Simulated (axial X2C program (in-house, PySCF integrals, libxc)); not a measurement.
**CnBr: properties at the nuclei**

Aim: properties at the nuclei of CnBr, with spin–orbit coupling in the Hamiltonian from the start.

Method: two-component X2C with atomic mean-field terms, Cn dyall-cv3z, Br dyall-cv3z; program: an in-house X2C program for linear molecules on PySCF integrals.

All values are calculated.

## Step 1: Set-up

The input, task.json:

```json
{"zs": [112, 35], "q": 0, "bas": ["dyall-cv3z", "dyall-cv3z"], "r0": 2.36, "levels": ["PBE0", "HF", "BHandHLYP", "TPSSh", "PBE50"], "nst": 2}
```

Keys: zs atomic numbers; q charge; bas basis sets; r0 starting distance in Å; levels methods (HF also brings MP2); nst determinants followed.

Started as:

```console
python soeom_b.py task.json out
```

Nuclei are Gaussian, cores are contracted, and the Gaunt term is on.

## Step 2: Expectation values, lowest determinant

R = 2.583 Å. State: Ω = 1/2 (excess of +ω over −ω: ω = 1/2).

Output of the PBE0 run:

```text
two-component X2C + atomic mean field  PBE0
basis functions 316  fitting functions 1506  grid points 5804
iter        total energy     max residual
   1     -49862.582858456     1.36e-05
   2     -49862.582858466     9.17e-06
   3     -49862.582858469     6.92e-06
   4     -49862.582858471     4.52e-06
   5     -49862.582858472     6.55e-07
converged
one-electron -68627.81291735  Coulomb 18840.21324117  exact exchange -199.31927372  xc functional -615.37837384  nuclear repulsion 803.08736617  atomic mean-field constant -63.37290090
```

The highest occupied spinor is 79% Br p, 16% Cn d, 3% Cn f.

```csv
level,Eeff magnitude (GV/cm),Ws magnitude Cn (kHz),A∥/gI Cn (MHz),qzz Cn (a.u.),A∥/gI Br (MHz),qzz Br (a.u.),μ (D)
PBE0,774,3890,24900,-4.85,782,8.21,-1.48
HF,1570,7920,25700,-12.64,742,8.65,-1.60
BHandHLYP,929,4670,25700,-6.59,816,8.47,-1.52
TPSSh,698,3510,23900,-4.02,806,8.05,-1.49
PBE50,983,4940,26900,-7.17,764,8.45,-1.58
```

Eeff is the effective electric field on the electron dipole moment in this Ω state and Ws the scalar–pseudoscalar constant (defined with the proton number Z and per Ω); A∥ is the parallel hyperfine constant, which follows by multiplying with the nuclear g factor gI = μI/(I μN); qzz is the electric field gradient, eQq0 = 234.96 MHz × Q/barn × qzz; μ is positive if Br is the positive end. The operators were transformed with the bare-nucleus X2C matrices.

## Step 3: Expectation values, a higher determinant

R = 2.583 Å. State: Ω = 3/2 (excess of +ω over −ω: ω = 3/2), 0.98 eV above the lowest in the PBE0 search for states (made at or near this distance, with looser thresholds).

Output of the PBE0 run:

```text
two-component X2C + atomic mean field  PBE0
basis functions 316  fitting functions 1506  grid points 5804
iter        total energy     max residual
   1     -49862.546976803     9.64e-06
   2     -49862.546976801     2.01e-05
   3     -49862.546976805     6.24e-06
   4     -49862.546976806     1.68e-06
converged
one-electron -68628.99212247  Coulomb 18841.41096154  exact exchange -199.31096966  xc functional -615.36931148  nuclear repulsion 803.08736617  atomic mean-field constant -63.37290090
```

The highest occupied spinor is 40% Br p, 24% Cn d, 17% Cn s.

```csv
level,Eeff magnitude (GV/cm),Ws magnitude Cn (kHz),A∥/gI Cn (MHz),qzz Cn (a.u.),A∥/gI Br (MHz),qzz Br (a.u.),μ (D)
PBE0,19.5,31.1,383,-13.61,484,-2.98,0.41
HF,122,203,286,-12.79,602,-4.66,1.73
BHandHLYP,34,55.4,298,-12.94,562,-3.89,0.97
TPSSh,12.7,19.8,388,-13.83,444,-2.60,0.10
PBE50,35.1,57.1,285,-13.18,554,-3.81,0.99
```

## Step 4: Outcome

| quantity | value |
| --- | --- |
| lowest determinant | Ω = 1/2 (excess of +ω over −ω: ω = 1/2) |
| Eeff magnitude (GV/cm), PBE0 | 774 |
| Ws magnitude Cn (kHz), PBE0 | 3890 |
| A∥/gI Cn (MHz), PBE0 | 24900 |
| qzz Cn (a.u.), PBE0 | -4.85 |
| higher determinant | Ω = 3/2 (excess of +ω over −ω: ω = 3/2) |
| Eeff magnitude (GV/cm), PBE0, higher determinant | 19.5 |
| Ws magnitude Cn (kHz), PBE0, higher determinant | 31.1 |
| A∥/gI Cn (MHz), PBE0, higher determinant | 383 |
| qzz Cn (a.u.), PBE0, higher determinant | -13.61 |

What this shows: In the first state, the effective field runs from 698 to 1570 GV/cm over the mean-field levels, so the levels don't agree on it. The expectation values come from single determinants, which for open shells can mix terms of unlike spin or miss the lowest Ω, so a determinant need not be a state. Eeff is the effective electric field on the electron dipole moment in this Ω state and Ws the scalar–pseudoscalar constant (defined with the proton number Z and per Ω); A∥ is the parallel hyperfine constant, which follows by multiplying with the nuclear g factor gI = μI/(I μN); qzz is the electric field gradient, eQq0 = 234.96 MHz × Q/barn × qzz; μ is positive if Br is the positive end. The operators were transformed with the bare-nucleus X2C matrices.

Of two timed runs behind this (inputs of 2 atoms), the shorter took 26 s of wall time and the longer 27 s, on one thread of Arm Neoverse N1. The hosts were shared with other jobs.
